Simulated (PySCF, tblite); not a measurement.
# C6H13BFN: geometry, infrared bands and NMR shifts

Wanted: the infrared bands and NMR shifts of C6H13BFN (`C=CC[C@@H]([BH2-][NH3+])C(=C)F`), by calculation.

The runs use tblite 0.8.0 and PySCF 2.14.0, with density-fitted response routines of our own; the level of theory stands in each step. All values are computed, except where a source is named. Atoms are numbered from 0 throughout.

## Step 1: Starting geometry

22 atoms, charge 0, multiplicity 1; geometry from: force field or distance geometry start.

Bonds of the start (Å): C0–C1 1.33, C1–C2 1.47, C2–C3 1.49, C3–B4 1.58, B4–N5 1.50, C3–C6 1.47, C6–C7 1.32, C6–F8 1.35, C0–H9 1.08, C0–H10 1.08, C1–H11 1.11, C2–H12 1.15, C2–H13 1.11, C3–H14 1.12, B4–H15 1.19, B4–H16 1.20, N5–H17 1.06, N5–H18 1.03, N5–H19 1.06, C7–H20 1.10, C7–H21 1.09.

## Step 2: Optimising the geometry with GFN2-xTB

Job settings and geometry (Å):

```
{"job": {"kind": "relax", "xc": "GFN2-xTB", "basis": "xTB"}, "charge": 0, "multiplicity": 1}
C     -1.149400    -2.361800     1.188400
C     -1.000100    -1.084500     1.543500
C     -1.031400    -0.066100     0.490300
C      0.214100     0.748600     0.354900
B      1.502200    -0.107200     0.045900
N      1.775600    -0.437400    -1.389800
C     -0.049500     1.847200    -0.587200
C     -1.191700     2.040900    -1.216400
F      0.950100     2.718900    -0.823900
H     -1.317600    -2.567400     0.143400
H     -1.133900    -3.138600     1.939600
H     -0.836000    -0.808700     2.609900
H     -1.877600     0.655800     0.764500
H     -1.321500    -0.520700    -0.474200
H      0.394500     1.223800     1.354500
H      2.441300     0.473900     0.501800
H      1.393500    -1.137200     0.645800
H      2.804700    -0.349600    -1.613900
H      1.220500     0.063400    -2.094600
H      1.588800    -1.469600    -1.516900
H     -1.317300     2.890400    -1.906300
H     -2.069600     1.405400    -1.116100
```

On the command line:

```
> OMP_NUM_THREADS=1 python probes_run.py task.json out
```

This one command runs all jobs of the session in turn.

What it wrote:

```text
step      E/eV     max force
  0    -769.29551    3.973
  1    -769.70642    1.169
  2    -769.77922    1.154
  3    -769.83576    0.557
  4    -769.88569    0.446
  5    -769.91012    0.356
  6    -769.93124    0.361
  7    -769.94925    0.350
  8    -769.96435    0.268
  9    -769.97620    0.313
 10    -769.98707    0.317
 11    -769.99918    0.267
 12    -770.01077    0.283
 13    -770.02056    0.264
 14    -770.03058    0.258
 15    -770.04104    0.241
 16    -770.05123    0.213
 17    -770.05995    0.191
 18    -770.06692    0.262
 19    -770.07291    0.264
 20    -770.07850    0.164
 21    -770.08368    0.153
 22    -770.08857    0.207
 23    -770.09341    0.268
 24    -770.09783    0.196
 25    -770.10137    0.136
 26    -770.10432    0.110
 27    -770.10730    0.213
 28    -770.11085    0.239
 29    -770.11485    0.173
 30    -770.11834    0.127
 31    -770.12072    0.098
 32    -770.12256    0.134
 33    -770.12455    0.136
 34    -770.12691    0.114
 35    -770.12936    0.110
 36    -770.13160    0.102
 37    -770.13382    0.122
 38    -770.13663    0.136
 39    -770.14041    0.144
 40    -770.14464    0.149
 41    -770.14832    0.137
 42    -770.15135    0.111
 43    -770.15428    0.111
 44    -770.15728    0.118
 45    -770.16006    0.114
 46    -770.16250    0.176
 47    -770.16546    0.117
 48    -770.16989    0.101
 49    -770.17312    0.105
 50    -770.17725    0.117
 51    -770.18062    0.122
 52    -770.18393    0.132
 53    -770.18650    0.197
 54    -770.18884    0.112
 55    -770.19137    0.098
 56    -770.19527    0.115
 57    -770.19734    0.094
 58    -770.20023    0.111
 59    -770.20228    0.118
 60    -770.20460    0.113
 61    -770.20690    0.110
 62    -770.20905    0.126
 63    -770.21029    0.160
 64    -770.21203    0.082
 65    -770.21337    0.071
 66    -770.21542    0.090
 67    -770.21631    0.087
 68    -770.21724    0.064
 69    -770.21787    0.064
 70    -770.21848    0.047
 71    -770.21908    0.056
 72    -770.21969    0.050
 73    -770.22016    0.049
 74    -770.22050    0.049
 75    -770.22080    0.044
 76    -770.22116    0.044
 77    -770.22159    0.049
 78    -770.22199    0.040
 79    -770.22228    0.036
 80    -770.22253    0.033
 81    -770.22286    0.041
 82    -770.22337    0.052
 83    -770.22400    0.053
 84    -770.22463    0.056
 85    -770.22524    0.056
 86    -770.22596    0.075
 87    -770.22700    0.087
 88    -770.22836    0.096
 89    -770.22991    0.107
 90    -770.23153    0.105
 91    -770.23325    0.116
 92    -770.23424    0.168
 93    -770.23619    0.091
 94    -770.23737    0.113
 95    -770.23837    0.065
 96    -770.23904    0.059
 97    -770.23953    0.039
 98    -770.23995    0.032
 99    -770.24012    0.028
100    -770.24029    0.024
101    -770.24044    0.030
102    -770.24061    0.033
103    -770.24077    0.036
104    -770.24088    0.021
105    -770.24094    0.017
106    -770.24098    0.019
107    -770.24103    0.019
108    -770.24112    0.022
109    -770.24121    0.022
110    -770.24129    0.023
111    -770.24135    0.019
112    -770.24142    0.017
113    -770.24148    0.015
114    -770.24154    0.018
115    -770.24159    0.017
116    -770.24166    0.018
117    -770.24173    0.021
118    -770.24180    0.017
119    -770.24185    0.013
120    -770.24188    0.012
121    -770.24190    0.009
```

Step by step: (not every step is listed)

```csv
step,energy from step 0 (eV),largest force (eV/Å)
0,0.0000,3.9731
1,-0.4109,1.1690
2,-0.4837,1.1540
3,-0.5403,0.5567
4,-0.5902,0.4460
5,-0.6146,0.3563
6,-0.6357,0.3609
7,-0.6537,0.3496
8,-0.6688,0.2677
18,-0.7714,0.2618
28,-0.8153,0.2395
38,-0.8411,0.1358
48,-0.8744,0.1007
58,-0.9047,0.1108
68,-0.9217,0.0640
78,-0.9265,0.0403
88,-0.9328,0.0961
98,-0.9444,0.0318
108,-0.9456,0.0225
116,-0.9461,0.0175
117,-0.9462,0.0212
118,-0.9463,0.0166
119,-0.9463,0.0128
120,-0.9464,0.0121
121,-0.9464,0.0095
```

Distances of close pairs at the start and the end, largest changes first:

```csv
bond,before (Å),after (Å),change (Å)
B4–N5,1.498,1.635,+0.136
C3–B4,1.577,1.659,+0.082
C2–H12,1.146,1.097,-0.049
N5–H17,1.057,1.013,-0.044
C2–C3,1.494,1.538,+0.044
N5–H19,1.057,1.014,-0.043
C1–H11,1.114,1.081,-0.032
C3–H14,1.121,1.093,-0.028
```

The end geometry stands in the next job.

## Step 3: Infrared spectrum with GFN2-xTB

Job settings and geometry (Å):

```
{"job": {"kind": "ir", "xc": "GFN2-xTB", "basis": "xTB"}, "charge": 0, "multiplicity": 1}
C     -1.114028    -2.505078     1.318185
C     -0.953691    -1.216073     1.550882
C     -1.083682    -0.141079     0.523007
C      0.144657     0.784519     0.515810
B      1.559924     0.025411     0.098903
N      1.353605    -0.406085    -1.464277
C     -0.039420     1.939064    -0.389961
C     -0.667164     1.998864    -1.560589
F      0.649893     3.043724    -0.003066
H     -1.357621    -2.882351     0.336995
H     -1.017445    -3.243205     2.095584
H     -0.711536    -0.872650     2.547295
H     -1.975052     0.453863     0.755671
H     -1.244642    -0.596496    -0.457025
H      0.276027     1.180637     1.525999
H      2.482897     0.772643     0.120550
H      1.731051    -0.969351     0.722284
H      2.244437    -0.618828    -1.897438
H      0.908501     0.394289    -1.922244
H      0.742338    -1.213804    -1.510285
H     -0.667216     2.903716    -2.142602
H     -1.272243     1.187656    -1.920612
```

What it wrote:

```text
mode    cm-1     km/mol
  1      41.8     11.50
  2      69.4      0.39
  3      79.6      1.68
  4     113.9     13.48
  5     161.6      3.97
  6     180.5     11.51
  7     218.5      6.17
  8     244.9      8.11
  9     313.6      0.59
 10     342.5     15.43
 11     400.1      3.25
 12     472.0      5.73
 13     506.7      4.04
 14     578.6     11.19
 15     619.9      0.52
 16     660.1     17.13
 17     676.3     30.14
 18     718.8     14.00
 19     765.1     20.74
 20     790.4     19.55
 21     832.3     31.35
 22     854.4     28.47
 23     887.6     15.52
 24     913.9     35.62
 25     936.1     13.74
 26     956.9     18.89
 27     988.9     26.64
 28    1007.2     26.91
 29    1021.3      3.58
 30    1065.2     98.90
 31    1092.2     84.29
 32    1112.3     32.71
 33    1154.9     48.94
 34    1197.1     71.02
 35    1218.6    123.04
 36    1230.1     93.72
 37    1242.2    124.06
 38    1264.2      6.71
 39    1305.3      7.17
 40    1350.1     24.53
 41    1393.2     14.18
 42    1423.7      3.62
 43    1477.3     33.96
 44    1486.0     26.49
 45    1499.5     35.66
 46    1689.7    151.27
 47    1721.0     17.88
 48    2497.4    208.98
 49    2504.7    194.44
 50    2910.3     54.43
 51    2957.9     29.29
 52    2969.4     56.58
 53    3066.3     21.06
 54    3084.3     57.26
 55    3122.6     63.64
 56    3122.9      2.84
 57    3153.1     38.80
 58    3238.0     98.85
 59    3431.1      9.16
 60    3451.6     17.03
```

The strongest bands and the atoms that carry them (share of the mass-weighted mode):

```csv
cm⁻¹,km/mol,atoms
1065,98.9,"H15 18 %, H14 14 %, H12 13 %"
1219,123.0,"H18 19 %, H19 13 %, H17 12 %, H13 11 %"
1230,93.7,"H12 14 %, H14 13 %, H18 11 %"
1242,124.1,"H16 38 %, H15 38 %"
1690,151.3,"C6 54 %, C7 38 %"
2497,209.0,H15 89 %
2505,194.4,H16 90 %
3238,98.8,H18 94 %
```

## Step 4: NMR shieldings: PBE0/pcSseg-1

Same as in step 3 but for these lines:

```diff
@@ -1,2 +1,2 @@
-{"job": {"kind": "ir", "xc": "GFN2-xTB", "basis": "xTB"}, "charge": 0, "multiplicity": 1}
+{"job": {"kind": "nmr", "xc": "PBE0", "basis": "pcSseg-1"}, "charge": 0, "multiplicity": 1}
 C     -1.114028    -2.505078     1.318185
```

Level: GIAO PBE0/pcSseg-1 NMR shielding, non-relativistic, gas phase.

What it wrote:

```text
coarse grid: 17816 points
cycle   1  E = -415.1856138669  dE =  1.018e+00  |g| = 6.425e-01  |ddm| = 4.050e+00
cycle   2  E = -415.1771427734  dE =  8.471e-03  |g| = 7.350e-01  |ddm| = 1.265e+00
cycle   3  E = -415.2857574322  dE = -1.086e-01  |g| = 1.049e-01  |ddm| = 6.377e-01
cycle   4  E = -415.2877968941  dE = -2.039e-03  |g| = 3.537e-02  |ddm| = 1.145e-01
cycle   5  E = -415.2880651344  dE = -2.682e-04  |g| = 9.056e-03  |ddm| = 3.665e-02
cycle   6  E = -415.2880832782  dE = -1.814e-05  |g| = 2.989e-03  |ddm| = 1.083e-02
cycle   7  E = -415.2880852731  dE = -1.995e-06  |g| = 8.401e-04  |ddm| = 2.790e-03
final grid: 170888 points
cycle   8  E = -415.3443871080  dE = -9.109e-05  |g| = 1.113e-02  |ddm| = 4.984e-02
cycle   9  E = -415.3443694524  dE =  1.766e-05  |g| = 1.469e-02  |ddm| = 2.252e-02
cycle  10  E = -415.3444167722  dE = -4.732e-05  |g| = 2.037e-03  |ddm| = 1.315e-02
cycle  11  E = -415.3444176099  dE = -8.377e-07  |g| = 3.849e-04  |ddm| = 1.850e-03
cycle  12  E = -415.3444176376  dE = -2.773e-08  |g| = 1.895e-04  |ddm| = 4.657e-04
cycle  13  E = -415.3444176457  dE = -8.049e-09  |g| = 4.569e-05  |ddm| = 1.908e-04
cycle  14  E = -415.3444176461  dE = -4.198e-10  |g| = 1.223e-05  |ddm| = 5.175e-05
converged SCF energy = -415.3444176461

GIAO shielding tensors (ppm)
atom      isotropic    diamagn.    paramagn.     s11        s22        s33       span
  0 C       67.625     254.249    -186.624    -44.462     91.645    155.691    200.154
  1 C       36.161     255.350    -219.189    -85.724     40.110    154.097    239.821
  2 C      147.217     249.629    -102.412    127.896    142.498    171.257     43.361
  3 C      148.812     254.728    -105.916    136.113    138.116    172.207     36.094
  4 B      125.028     190.325     -65.297    116.479    123.960    134.644     18.165
  5 N      233.324     318.890     -85.566    213.592    237.485    248.895     35.303
  6 C       -4.658     254.451    -259.109   -121.081     38.016     69.090    190.171
  7 C      103.616     261.679    -158.062     12.520    132.259    166.070    153.550
  8 F      234.425     476.157    -241.733    125.643    266.407    311.224    185.581
  9 H       26.584      32.497      -5.912     22.889     26.007     30.858      7.969
 10 H       26.509      28.461      -1.952     23.398     25.364     30.764      7.366
 11 H       25.575      31.388      -5.813     22.649     24.892     29.184      6.535
 12 H       29.092      31.905      -2.813     24.403     28.551     34.323      9.919
 13 H       30.510      36.157      -5.647     27.715     30.722     33.094      5.379
 14 H       29.643      33.673      -4.030     24.948     29.285     34.696      9.748
 15 H       30.158      31.619      -1.461     26.203     29.662     34.611      8.408
 16 H       29.598      32.054      -2.456     27.423     29.614     31.757      4.334
 17 H       29.207      28.699       0.509     22.322     24.255     41.045     18.723
 18 H       27.350      32.274      -4.924     19.332     24.291     38.427     19.095
 19 H       29.382      33.264      -3.882     22.249     26.810     39.087     16.838
 20 H       27.157      29.546      -2.389     24.234     25.188     32.049      7.815
 21 H       28.177      35.227      -7.050     25.380     26.256     32.895      7.516
```

It took 85 s on 1 thread of Arm Neoverse N1, shared host; peak memory 1.1 GiB.

Shifts follow as δ = σ(reference) − σ, with reference shieldings (ppm) from runs at the same level and on the same kind of geometry: 1H TMS 31.72, 13C TMS 186.9, 19F CFCl3 170.9, 15N NH3 267.7, 11B BF3·OEt2 100.1. The references are single molecules in the gas phase, so shifts against H2O, NH3, PH3, H3PO4 or CFCl3 are not on the usual liquid scales and can be off by tens of ppm. Atoms listed in one row are averaged.

```csv
atoms,environment,σ (ppm),δ (ppm),δ scaled to CDCl3
C6,fully substituted alkene carbon,-4.7,191.6,185.1
C1,alkene CH,36.2,150.8,145.2
C0,terminal =CH2 carbon,67.6,119.3,114.5
C7,terminal =CH2 carbon,103.6,83.3,79.4
C2,allylic sp3 CH2,147.2,39.7,36.8
C3,allylic sp3 CH bonded to B,148.8,38.1,35.3
H11,hydrogen on an alkene CH,25.58,6.14,5.90
H10,hydrogen on a terminal =CH2 carbon,26.51,5.21,5.02
H9,hydrogen on a terminal =CH2 carbon,26.58,5.13,4.94
H20,hydrogen on a terminal =CH2 carbon,27.16,4.56,4.40
H21,hydrogen on a terminal =CH2 carbon,28.18,3.54,3.44
"H17, H18, H19",hydrogen on a donor nitrogen of a Lewis adduct,28.65,3.07,–
H12,hydrogen on an allylic sp3 CH2,29.09,2.62,2.58
H16,"hydrogen on a boron bonded to C, N",29.60,2.12,–
H14,hydrogen on an allylic sp3 CH bonded to B,29.64,2.07,2.06
H15,"hydrogen on a boron bonded to C, N",30.16,1.56,–
H13,hydrogen on an allylic sp3 CH2,30.51,1.21,1.24
B4,"boron bonded to C, N, 2 H",125.0,-25.0,–
N5,donor nitrogen of a Lewis adduct,233.3,34.4,–
F8,vinylic fluorine,234.4,-63.5,–
```

The scaled column applies a straight-line fit of computed shieldings to shifts measured in CDCl3, and one for carbons that bear F (root-mean-square error 0.16 ppm for H, 1.9 ppm for C).

Charges from the same density, by scheme (e):

```csv
atoms,Mulliken,IAO,Hirshfeld,ESP fit
C0,-0.15,-0.33,-0.11,-0.50
C1,-0.20,-0.11,-0.03,-0.08
C2,-0.14,-0.25,-0.07,-0.09
C3,-0.48,-0.25,-0.10,-0.10
B4,0.06,-0.21,-0.03,0.22
N5,-0.35,-0.42,-0.09,-0.51
C6,0.25,0.33,0.11,0.41
C7,-0.30,-0.46,-0.16,-0.75
F8,-0.28,-0.28,-0.08,-0.22
```

Mayer bond orders: C0–C1 1.99, C1–C2 1.05, C2–C3 1.00, C3–B4 0.80, B4–N5 0.62, C3–C6 1.08, C6–C7 1.83, C6–F8 0.92.

## Step 5: Outcome

| quantity | value |
| --- | --- |
| strongest single infrared mode (GFN2-xTB) | 2497 cm⁻¹, 209 km/mol |
| zero-point energy (GFN2-xTB) | 114.1 kcal/mol |
| 13C shifts against TMS (PBE0/pcSseg-1) | 191.6, 150.8, 119.3, 83.3, 39.7, 38.1 ppm |
| 1H shifts against TMS (PBE0/pcSseg-1, means over atoms taken as alike) | 6.14, 5.21, 5.13, 4.56, 3.54, 3.07, 2.62, 2.12, 2.07, 1.56, 1.21 ppm |
| 11B shifts against BF3·OEt2 (PBE0/pcSseg-1) | -25.0 ppm |
| 15N shifts against NH3 (PBE0/pcSseg-1) | 34.4 ppm |
| 19F shifts against CFCl3 (PBE0/pcSseg-1) | -63.5 ppm |

**Reading.** Over 121 steps the energy fell by 0.946 eV; of the close pairs, B4–N5 changed most, 1.498 to 1.635 Å. No mode is imaginary among the 60: a minimum at this level. The strongest single mode, at 2497 cm⁻¹, moves mainly H15. Unscaled tight-binding wavenumbers are off by several per cent, some by more. Its intensities can rank the bands wrongly. H11 (hydrogen on an alkene CH) lies farthest downfield among hydrogen, at 6.14 ppm; attached to an sp2 carbon and in the plane of the double bond. At PBE0/pcSseg-1: The largest span, 240 ppm, is at C1, where the paramagnetic term is -219 ppm.
